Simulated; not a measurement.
# Bi3F2: a trial structure relaxed, part 2 of 2

Aim: relax Bi3F2 from this start, anti-tetradymite type (R-3m, No. 166), and see where it ends.

DFT PBE, scalar-relativistic, plane waves, PAW. The steps go on from the part before.

### Step 4. Relaxing cell and atoms

File input.yaml:

```yaml
crystal:
  lattice:
    - [1.7031611249, 0.9833205339, 11.5315871387]
    - [-1.7031611249, 0.9833205339, 11.5315871387]
    - [0.0, -1.9666410679, 11.5315871387]
  atoms:
    - { symbol: Bi, position: [0.0, 0.0, 0.0] }
    - { symbol: Bi, position: [0.2058692486, 0.2058692486, 0.2058692486] }
    - { symbol: Bi, position: [0.7941307514, 0.7941307514, 0.7941307514] }
    - { symbol: F, position: [0.3849374919, 0.3849374919, 0.3849374919] }
    - { symbol: F, position: [0.6150625081, 0.6150625081, 0.6150625081] }
basis:
  ecutwfc: 420
kpoints:
  mp_grid: { grid: [12, 12, 12] }
hamiltonian:
  xc: pbe
scf:
  occupations: { method: gaussian, width: 0.1 }
output:
  forces: true
  stress: true
  eigenvalues: true
relax:
  adjacent_minimum: "off"
  f_tol: 0.01
  max_steps: 80
  cell: { stress_tol: 0.05 }
```

Command:

```bash
$ dft run input.yaml --threads 1 --pin off --max-ram 2560MiB --backend cpu --events-out ev --progress --plain --runs-dir out
```

The program printed:

```text
Warning: RAYON_NUM_THREADS=1 ignored (pool sized by the plan → 1); use --threads N
basis.fft_grid_basis auto: the FFT boxes are laid along the combinations [[1, 0, -1], [0, 1, -1], [0, 0, 1]] of the cell's own vectors, 3.406, 3.406 and 11.698 Å long. The dense box has 24×24×80 points. Along the cell's own vectors, as sized, it would have 80×80×80, 11.11 times as many. Of the 12 symmetry operations that the crystal satisfies within crystal.symmetry.tolerance (time reversal apart; of a slab, those that keep its plane) the dense box along the cell's own vectors carries 12, and the one as laid loses 8 of those. basis.fft_grid_basis: typed keeps the cell's own vectors: state it where this run's energies or levels are differenced outside the engine with another run's, or held beside a run that keeps those vectors.
Engine: dft, aarch64-unknown-linux-gnu
Pseudopotentials: kind: paw
Pseudopotential: Bi, paw, valence charge 15, recommended cutoff 420 eV (normal), Bi.paw
Pseudopotential: F, paw, valence charge 7, recommended cutoff 420 eV (normal), F.paw
Functional definition: PBE
  parameter kappa = 0.804
  parameter beta = 0.06672455060314922
  exchange = pbe_x(kappa = kappa, mu = beta*pi^2/3)
  correlation = pbe_c(beta = beta)
Crystal: 5 atoms, lattice volume = 115.875 Å³
Basis set: ecut = 420 eV, 2271 PW (Γ), FFT grids on a1−a3, a2−a3, a3, exchange–correlation on 48×48×160 points (8 copies of the dense FFT grid, shifted against one another)
Bands: 36, of which v1, the nominal top of the filled ones, is band 30 counted from 1 (29 counted from 0)
Symmetry: 12 space group operations
Space group: R-3m (ITA 166), of the structure as read, at distance tolerance 4.9e-5 Å
k-points: 189 of 1728
Non-local potential: Bi, projectors of the file, l = 0: 2, l = 1: 2, l = 2: 2, l = 3: 2
Non-local potential: F, projectors of the file, l = 0: 2, l = 1: 2, l = 2: 1
PAW form: soft (Blöchl's): semilocal exchange-correlation on the pseudo side does not see the compensation charge
PAW one-centre angular grid: Bi, 590 points (default); XC on 64 Gauss nodes
PAW one-centre angular grid: F, 110 points (default); XC on 64 Gauss nodes
Initial density: superposition of atomic densities (neutral atoms: chi_scale 0, normalization atom), corrected by the library's trained network
Initial wavefunctions: pseudopotential atomic-orbital guess
Functional: x = pbe(κ = 0.804, μ = 0.2195149727645171), c = pbe(β = 0.06672455060314922)
SCF iter   1: F=—  HF=-38805.378350 eV  |F-HF|=—  |Δ(HF+E_count)|=         —  Δρ=6.29e-3  dr2=6.19e-2  ethr=1.77e-3  ⟨swp⟩=7.8  Hψ=31637  notcnv=0
preconditioner: auto → LDOS  [metal: Δε(μ)=0.008 eV  Ē_g=18.591 eV  σ=0.100 eV  W_gap=0.04  n_scr=32 (ndim 8)  ℏωp=26.5 eV  f_vac=0.032  D(μ)=3.51/eV (n_scr^D=32)  β→1.0]
SCF iter   2: F=—  HF=-38805.363390 eV  |F-HF|=—  |Δ(HF+E_count)|=   1.50e-2  Δρ=1.43e-3  dr2=2.63e-3  ethr=1.05e-4  ⟨swp⟩=2.0  Hψ=10344  notcnv=0  defer=55
SCF iter   3: F=—  HF=-38805.363402 eV  |F-HF|=—  |Δ(HF+E_count)|=   1.17e-5  Δρ=1.02e-3  dr2=9.78e-4  ethr=4.45e-6  ⟨swp⟩=2.0  Hψ=12194  notcnv=0  defer=55
SCF iter   4: F=—  HF=-38805.363198 eV  |F-HF|=—  |Δ(HF+E_count)|=   2.04e-4  Δρ=1.98e-4  dr2=6.39e-5  ethr=1.66e-6  ⟨swp⟩=2.0  Hψ=12189  notcnv=0  defer=55
SCF iter   5: F=—  HF=-38805.363176 eV  |F-HF|=—  |Δ(HF+E_count)|=   2.25e-5  Δρ=6.27e-5  dr2=4.45e-6  ethr=1.08e-7  ⟨swp⟩=2.0  Hψ=11231  notcnv=0  defer=55
SCF iter   6: F=—  HF=-38805.363176 eV  |F-HF|=—  |Δ(HF+E_count)|=   2.68e-7  Δρ=1.54e-5  dr2=2.60e-7  ethr=7.54e-9  ⟨swp⟩=2.0  Hψ=12192  notcnv=0  defer=55
SCF iter   7: F=-38805.363176 eV  HF=-38805.363176 eV  |F-HF|=8.64e-9  |Δ(HF+E_count)|=   2.80e-7  Δρ=2.91e-6  dr2=1.16e-8  ethr=1.69e-10  ⟨swp⟩=9.9  Hψ=32358  notcnv=0
SCF 1 converged in 7 iterations: F = -38805.363176 eV  dr2 = 1.16e-8
relax step   1: F+E_penalty+E_count = -38805.36317647 eV  Δ(F+E_penalty+E_count) = +0.000e0 eV  max|allowed force component| = 2.468e-1 eV/Å  Δτ_max = 0.0000 Å  P = +0.405 GPa  Ω = 115.875 Å³  (7 SCF iters, dr2 threshold 1.00e-7 eV, accepted)
Crystal: 5 atoms, lattice volume = 117.087 Å³
Basis set: ecut = 420 eV, 2295 PW (Γ), FFT grids on a1−a3, a2−a3, a3, exchange–correlation on 48×48×160 points (8 copies of the dense FFT grid, shifted against one another)
Initial density: handed on by an earlier stage of this run
Initial wavefunctions: those handed on with the density
iter 1 solved again at ethr=2.83e-4 eV; its pass at ethr=3.10e-3 eV (dr2=1.67e-1 eV) is discarded
SCF iter   1: F=—  HF=-38805.398975 eV  |F-HF|=—  |Δ(HF+E_count)|=         —  Δρ=8.48e-3  dr2=1.67e-1  ethr=2.83e-4  ⟨swp⟩=1.0  Hψ=35019  notcnv=0
preconditioner: auto → LDOS  [metal: Δε(μ)=0.008 eV  Ē_g=18.525 eV  σ=0.100 eV  W_gap=0.05  n_scr=32 (ndim 8)  ℏωp=26.4 eV  f_vac=0.029  D(μ)=3.10/eV (n_scr^D=20)  β→1.0]
SCF iter   2: F=—  HF=-38805.368219 eV  |F-HF|=—  |Δ(HF+E_count)|=   3.08e-2  Δρ=6.78e-3  dr2=6.32e-2  ethr=2.83e-4  ⟨swp⟩=3.1  Hψ=13399  notcnv=0
SCF iter   3: F=—  HF=-38805.351253 eV  |F-HF|=—  |Δ(HF+E_count)|=   1.70e-2  Δρ=1.04e-3  dr2=3.56e-3  ethr=1.07e-4  ⟨swp⟩=2.0  Hψ=12700  notcnv=0  defer=5
SCF iter   4: F=—  HF=-38805.350636 eV  |F-HF|=—  |Δ(HF+E_count)|=   6.17e-4  Δρ=3.78e-4  dr2=3.20e-4  ethr=6.04e-6  ⟨swp⟩=2.0  Hψ=11135  notcnv=0  defer=5
SCF iter   5: F=—  HF=-38805.350668 eV  |F-HF|=—  |Δ(HF+E_count)|=   3.20e-5  Δρ=1.09e-4  dr2=3.22e-5  ethr=5.43e-7  ⟨swp⟩=2.0  Hψ=8329  notcnv=0  defer=5
SCF iter   6: F=—  HF=-38805.350666 eV  |F-HF|=—  |Δ(HF+E_count)|=   1.49e-6  Δρ=3.57e-5  dr2=2.94e-6  ethr=5.46e-8  ⟨swp⟩=2.0  Hψ=8512  notcnv=0  defer=5
SCF iter   7: F=-38805.350666 eV  HF=-38805.350667 eV  |F-HF|=7.07e-8  |Δ(HF+E_count)|=   1.63e-7  Δρ=6.26e-6  dr2=1.24e-7  ethr=8.47e-10  ⟨swp⟩=7.3  Hψ=32311  notcnv=0
SCF 2 converged in 7 iterations: F = -38805.350666 eV  dr2 = 1.24e-7
relax step   2: F+E_penalty+E_count = -38805.35066646 eV  Δ(F+E_penalty+E_count) = +1.251e-2 eV  max|allowed force component| = 3.082e-1 eV/Å  Δτ_max = 0.0781 Å  P = -0.357 GPa  Ω = 117.087 Å³  energy of the carried Pulay correction = -1.758e-3 eV  (7 SCF iters, dr2 threshold 5.00e-7 eV, rejected (line search))
Crystal: 5 atoms, lattice volume = 116.619 Å³
iter 1 solved again at ethr=1.01e-4 eV; its pass at ethr=3.10e-3 eV (dr2=5.95e-2 eV) is discarded
SCF iter   1: F=—  HF=-38805.386799 eV  |F-HF|=—  |Δ(HF+E_count)|=         —  Δρ=4.85e-3  dr2=5.98e-2  ethr=1.01e-4  ⟨swp⟩=1.1  Hψ=29247  notcnv=0
preconditioner: auto → LDOS  [metal: Δε(μ)=0.005 eV  Ē_g=18.540 eV  σ=0.100 eV  W_gap=0.03  n_scr=32 (ndim 8)  ℏωp=26.4 eV  f_vac=0.034  D(μ)=3.70/eV (n_scr^D=32)  β→1.0]
SCF iter   2: F=—  HF=-38805.376507 eV  |F-HF|=—  |Δ(HF+E_count)|=   1.03e-2  Δρ=3.77e-3  dr2=2.10e-2  ethr=1.01e-4  ⟨swp⟩=2.2  Hψ=12717  notcnv=0
SCF iter   3: F=—  HF=-38805.371439 eV  |F-HF|=—  |Δ(HF+E_count)|=   5.07e-3  Δρ=6.21e-4  dr2=1.27e-3  ethr=3.55e-5  ⟨swp⟩=2.0  Hψ=12364  notcnv=0
SCF iter   4: F=—  HF=-38805.371191 eV  |F-HF|=—  |Δ(HF+E_count)|=   2.49e-4  Δρ=2.38e-4  dr2=1.34e-4  ethr=2.15e-6  ⟨swp⟩=2.0  Hψ=11378  notcnv=0
SCF iter   5: F=—  HF=-38805.371182 eV  |F-HF|=—  |Δ(HF+E_count)|=   8.59e-6  Δρ=5.57e-5  dr2=6.36e-6  ethr=2.27e-7  ⟨swp⟩=2.0  Hψ=8372  notcnv=0
SCF iter   6: F=—  HF=-38805.371189 eV  |F-HF|=—  |Δ(HF+E_count)|=   6.71e-6  Δρ=1.86e-5  dr2=4.80e-7  ethr=1.08e-8  ⟨swp⟩=2.0  Hψ=8827  notcnv=0
SCF iter   7: F=—  HF=-38805.371196 eV  |F-HF|=—  |Δ(HF+E_count)|=   7.10e-6  Δρ=2.64e-6  dr2=3.08e-8  ethr=8.13e-10  ⟨swp⟩=2.1  Hψ=8648  notcnv=0
SCF iter   8: F=—  HF=-38805.371196 eV  |F-HF|=—  |Δ(HF+E_count)|=   6.65e-9  Δρ=6.84e-7  dr2=3.26e-10  ethr=5.21e-11  ⟨swp⟩=2.0  Hψ=9124  notcnv=0
SCF iter   9: F=—  HF=-38805.371196 eV  |F-HF|=—  |Δ(HF+E_count)|=  1.02e-10  Δρ=1.72e-7  dr2=6.34e-11  ethr=1.00e-12  ⟨swp⟩=5.2  Hψ=30120  notcnv=0
SCF iter  10: F=-38805.371196 eV  HF=-38805.371196 eV  |F-HF|=0.00e0  |Δ(HF+E_count)|=  7.28e-12  Δρ=5.00e-8  dr2=2.51e-12  ethr=1.00e-12  ⟨swp⟩=4.1  Hψ=22526  notcnv=0
SCF 3 converged in 10 iterations: F = -38805.371196 eV  dr2 = 2.51e-12
relax step   3: F+E_penalty+E_count = -38805.37119592 eV  Δ(F+E_penalty+E_count) = -8.019e-3 eV  max|allowed force component| = 6.860e-2 eV/Å  Δτ_max = 0.0330 Å  P = -0.059 GPa  Ω = 116.619 Å³  energy of the carried Pulay correction = -1.081e-3 eV  (10 SCF iters, accepted)
[... 10 lines left out ...]
relax step   4: F+E_penalty+E_count = -38805.37203371 eV  Δ(F+E_penalty+E_count) = -8.378e-4 eV  max|allowed force component| = 2.021e-2 eV/Å  Δτ_max = 0.0068 Å  P = +0.021 GPa  Ω = 116.677 Å³  energy of the carried Pulay correction = -1.164e-3 eV  (6 SCF iters, dr2 threshold 2.94e-7 eV, accepted)
[... 10 lines left out ...]
relax step   5: F+E_penalty+E_count = -38805.37191536 eV  Δ(F+E_penalty+E_count) = +1.183e-4 eV  max|allowed force component| = 9.002e-3 eV/Å  Δτ_max = 0.0061 Å  P = -0.002 GPa  Ω = 116.948 Å³  energy of the carried Pulay correction = -1.556e-3 eV  (6 SCF iters, dr2 threshold 2.55e-8 eV, accepted)
[... 13 lines left out ...]
relax step   6: F+E_penalty+E_count = -38805.37175682 eV  Δ(F+E_penalty+E_count) = +1.585e-4 eV  max|allowed force component| = 1.192e-2 eV/Å  Δτ_max = 0.0100 Å  P = +0.064 GPa  Ω = 117.086 Å³  energy of the carried Pulay correction = -1.756e-3 eV  (9 SCF iters, accepted)
[... 10 lines left out ...]
relax step   7: F+E_penalty+E_count = -38805.37174250 eV  Δ(F+E_penalty+E_count) = +1.432e-5 eV  max|allowed force component| = 2.893e-4 eV/Å  Δτ_max = 0.0030 Å  P = +0.003 GPa  Ω = 117.128 Å³  energy of the carried Pulay correction = -1.817e-3 eV  (6 SCF iters, dr2 threshold 2.08e-8 eV, accepted)
[... 10 lines left out ...]
relax step   8: F+E_penalty+E_count = -38805.37385296 eV  Δ(F+E_penalty+E_count) = -2.110e-3 eV  max|allowed force component| = 4.667e-4 eV/Å  Δτ_max = 0.0000 Å  P = +0.035 GPa  Ω = 117.128 Å³  stress off target by 7.05e-2 GPa  SCF on the basis re-selected at this cell (its energy is not comparable with the rows above)  (6 SCF iters)
[... 10 lines left out ...]
relax step   9: F+E_penalty+E_count = -38805.37366539 eV  Δ(F+E_penalty+E_count) = +1.876e-4 eV  max|allowed force component| = 4.724e-4 eV/Å  Δτ_max = 0.0027 Å  P = +0.002 GPa  Ω = 117.278 Å³  energy of the carried Pulay correction = -2.214e-4 eV  (5 SCF iters, dr2 threshold 1.24e-8 eV, accepted)
iter 1 solved again at ethr=9.66e-8 eV; its pass at ethr=3.10e-3 eV (dr2=5.70e-5 eV) is discarded
SCF iter   1: F=—  HF=-38805.373850 eV  |F-HF|=—  |Δ(HF+E_count)|=         —  Δρ=1.27e-5  dr2=2.38e-8  ethr=9.66e-8  ⟨swp⟩=3.9  Hψ=52225  notcnv=0
preconditioner: auto → LDOS  [metal: Δε(μ)=0.006 eV  Ē_g=18.539 eV  σ=0.100 eV  W_gap=0.03  n_scr=32 (ndim 8)  ℏωp=26.3 eV  f_vac=0.038  D(μ)=2.87/eV (n_scr^D=6)  β→1.0]
SCF iter   2: F=—  HF=-38805.373891 eV  |F-HF|=—  |Δ(HF+E_count)|=   4.11e-5  Δρ=4.15e-6  dr2=1.21e-8  ethr=4.03e-11  ⟨swp⟩=3.0  Hψ=13932  notcnv=0
SCF iter   3: F=—  HF=-38805.373891 eV  |F-HF|=—  |Δ(HF+E_count)|=   3.75e-9  Δρ=1.15e-6  dr2=9.85e-10  ethr=2.05e-11  ⟨swp⟩=2.0  Hψ=9649  notcnv=0
SCF iter   4: F=—  HF=-38805.373891 eV  |F-HF|=—  |Δ(HF+E_count)|=  8.80e-10  Δρ=2.55e-7  dr2=5.47e-11  ethr=1.67e-12  ⟨swp⟩=2.6  Hψ=11343  notcnv=0
SCF iter   5: F=-38805.373891 eV  HF=-38805.373891 eV  |F-HF|=1.46e-11  |Δ(HF+E_count)|=  1.31e-10  Δρ=8.21e-8  dr2=7.98e-12  ethr=1.00e-12  ⟨swp⟩=6.4  Hψ=27278  notcnv=0
SCF 10 converged in 5 iterations: F = -38805.373891 eV  dr2 = 7.98e-12
relax step  10: F+E_penalty+E_count = -38805.37389069 eV  Δ(F+E_penalty+E_count) = -2.253e-4 eV  max|allowed force component| = 4.516e-4 eV/Å  Δτ_max = 0.0000 Å  P = +0.004 GPa  Ω = 117.278 Å³  stress off target by 1.17e-2 GPa  SCF on the basis re-selected at this cell (its energy is not comparable with the rows above)  (5 SCF iters)
basis re-selected at this cell: Δ(F+E_penalty+E_count) = -2.253e-4 eV, ΔP = +0.002 GPa vs the last step (what re-selecting the basis moved, of the pressure what is left beyond the Pulay correction that the steps carried, after the strain that the cell walked since its last selection, with what the two solves' SCF thresholds leave and, on support functions, any second-order correction that the steps lacked; it is no measure of the basis error at this ecutwfc). This SCF's stress stands 1.17e-2 GPa from its target on what of the cell is left free (relax.cell.stress_tol is 5.00e-2 GPa) and its largest allowed force component is 4.52e-4 eV/Å (relax.f_tol is 1.00e-2 eV/Å): within both
SCF converged after 5 iterations
Free energy (F): -38805.373891 eV
Harris-Foulkes:  -38805.373891 eV  (|F-HF|=1.46e-11)
Internal energy: -38805.359532 eV  (E = F + TS)
E sigma→0 (E₀):  -38805.366712 eV
Entropy (-TS):   -0.014358 eV (-2.872 meV/atom)
Fermi energy:    9.706456 eV
--- Per-component energies (eV) ---
  E_band       = -350.754376
  E_kinetic    = 1315.174243
  E_local      = -5555.233459  (includes V_loc(G=0)·N_el)
  E_nonlocal   = 1828.553674
  E_hartree    = 1843.218172
  E_xc         = -613.870621
  E_vxc        = -637.357672  (∫ρ·V_xc dr)
  E_paw        = -32388.429210  (= ΣΔE_a)
  E_vpaw       = -988.330271  (= ΣTr[D̂ρ^β])
  E_aug_tail   = 0.002784  (compensation charges beyond the density's cutoff)
  E_ewald      = -5234.775114
  E_smearing   = -0.014358  (= −TS)
  E_closure    = 0.000000  (closes the sum)
  Σ components = -38805.373891   (vs F -38805.373891, Δ=0.00e0)
--- Forces (eV/Å), atoms counted from 1 ---
  atom   1  Bi    -0.00000000     0.00000000    -0.00000000
  atom   2  Bi     0.00000000     0.00000000    -0.00045163
  atom   3  Bi    -0.00000000    -0.00000000     0.00045163
  atom   4  F      0.00000000     0.00000000    -0.00025969
  atom   5  F     -0.00000000    -0.00000000     0.00025969
  max |Σ_I F_I| component: 2.07e-30 eV/Å
--- Stress (GPa, compression-positive) ---
        0.000292      -0.000000       0.000000
       -0.000000       0.000292      -0.000000
        0.000000      -0.000000       0.011686
  P = ⅓ Tr σ = 0.0041 GPa (0.041 kbar)
--- Band table (eV; the first three rows and the last of 189) ---
  k-point 0: bands = ["-14.2295", "-14.0651", "-14.0651", "-14.0484", "-14.0484", "-13.3631", "-13.3534", "-13.3451", "-13.3451", "-13.3405", "-13.3405", "-13.2849", "-13.2471", "-13.2471", "-13.2069", "-13.1854", "-13.1854", "-3.7495", "-2.8884", "-1.9564", "4.6728", "5.1381", "5.6124", "5.6124", "5.7015", "5.7015", "7.0687", "9.2022", "11.7444", "14.3917", "14.3917", "14.7843", "14.7843", "15.4081", "15.4081", "16.2004"]
  k-point 1: bands = ["-14.2224", "-14.0732", "-14.0669", "-14.0588", "-14.0443", "-13.3599", "-13.3523", "-13.3452", "-13.3331", "-13.3324", "-13.3293", "-13.2772", "-13.2517", "-13.2491", "-13.1891", "-13.1853", "-13.1772", "-3.6310", "-2.8044", "-1.8524", "4.6858", "5.0811", "5.5688", "5.5865", "5.6900", "5.7111", "7.0854", "9.4097", "11.7391", "13.1518", "13.8405", "13.9706", "14.3459", "14.5898", "15.2776", "16.3346"]
  k-point 2: bands = ["-14.2047", "-14.1334", "-14.0714", "-14.0586", "-14.0160", "-13.3736", "-13.3494", "-13.3321", "-13.3076", "-13.3010", "-13.3002", "-13.2672", "-13.2520", "-13.2513", "-13.1928", "-13.1851", "-13.1043", "-3.2784", "-2.5554", "-1.5466", "4.7001", "4.9233", "5.3048", "5.5145", "5.6592", "5.9207", "7.1567", "9.8539", "10.8241", "11.9814", "12.1237", "12.3472", "13.1546", "14.0944", "14.7766", "16.6605"]
  k-point 188: bands = ["-14.2294", "-14.0651", "-14.0651", "-14.0484", "-14.0484", "-13.3614", "-13.3547", "-13.3451", "-13.3451", "-13.3405", "-13.3405", "-13.2859", "-13.2471", "-13.2471", "-13.2063", "-13.1854", "-13.1854", "-3.7447", "-2.9034", "-1.9433", "4.4036", "5.6125", "5.6125", "5.7014", "5.7014", "5.8791", "6.3411", "9.9298", "11.0425", "14.3760", "14.3760", "14.8167", "14.8167", "15.3901", "15.3901", "17.4125"]
--- Relaxed structure (8 steps of the walk, 7 accepted, 2 SCFs on fresh bases) ---
  F+E_penalty+E_count = -38805.37389069 eV   max|allowed force component| = 4.516e-4 eV/Å   (the final SCF, on the basis selected at the relaxed cell)
  cell:  # Å, volume = 117.2780 Å³
    - [1.7028322184782796, 0.9831306397063286, 11.675678035036547]
    - [-1.7028322184782796, 0.9831306397063286, 11.675678035036547]
    - [-6.498293020242143e-33, -1.9662612794632786, 11.675678035032284]
  atoms:
    - { symbol: Bi, position: [2.94130224800815e-31, 2.9417168737787874e-31, -5.882987806770614e-31] }
    - { symbol: Bi, position: [0.20638075513589116, 0.20638075513589116, 0.20638075513589113] }
    - { symbol: Bi, position: [0.7936192448641088, 0.7936192448641088, 0.7936192448641088] }
    - { symbol: F, position: [0.3837152666859728, 0.3837152666859728, 0.3837152666859728] }
    - { symbol: F, position: [0.616284733314027, 0.616284733314027, 0.6162847333140268] }
```

Run time: 6.7 min. Hardware: 1 thread of Arm Neoverse V2, shared host; peak memory 0.77 GiB.

The steps of the relaxation:

```
step  E - E(step 1) (eV/cell)  largest force component (eV/Å)  pressure (GPa)  volume (Å³)
   1                   0.0000                          0.2468            0.40       115.88
   2                   0.0125                          0.3082           -0.36       117.09
   3                  -0.0080                          0.0686           -0.06       116.62
   4                  -0.0089                          0.0202            0.02       116.68
   5                  -0.0087                          0.0090            0.00       116.95
   6                  -0.0086                          0.0119            0.06       117.09
   7                  -0.0086                          0.0003            0.00       117.13
   8                  -0.0107                          0.0005            0.04       117.13
   9                  -0.0105                          0.0005            0.00       117.28
  10                  -0.0107                          0.0005            0.00       117.28
```

Step 1 is the start. Steps 8, 10 each repeat the geometry before them on a plane-wave basis chosen anew, so the energy can jump there without any move. Step 2 was tried and not accepted.

Lengths and angles in the start's conventional setting:

|  | before | after | change |
| --- | --- | --- | --- |
| a (Å) | 3.406 | 3.406 | 0.0 % |
| b (Å) | 3.406 | 3.406 | 0.0 % |
| c (Å) | 34.595 | 35.027 | +1.2 % |
| volume (Å³/atom) | 23.18 | 23.46 | +1.2 % |
| shortest distance (Å) | 2.656 | 2.642 | -0.5 % |
| space group (0.01 Å) | R-3m | R-3m | same |

Forces and stress were held to the start's 12 operations: a distortion of lower symmetry was not tested.

### Step 5. Results

The summary covers parts 1 to 2. Changes of volume or cell count from the first structure of part 1.

Formation energies count from the elements, computed with the same settings in runs not shown here.

```
                          quantity                                                                        value
               cell (conventional)  a = 3.406 Å, b = 3.406 Å, c = 35.027 Å, α = 90.00°, β = 90.00°, γ = 120.00°
                       space group                                                               R-3m (No. 166)
                            volume                                                                23.46 Å³/atom
                   gap on the mesh                                                                 none (metal)
formation energy from the elements                                                               -0.906 eV/atom
```

The space group stayed R-3m, and from the first guess the volume went from 23.02 to 23.46 Å³/atom. With -0.91 eV/atom it lies under the elements, which doesn't yet make it stable against other compounds of them. The runs treat Bi without spin-orbit coupling. The final runs have no spin polarisation, so no magnetic state was tried and one may lie lower.
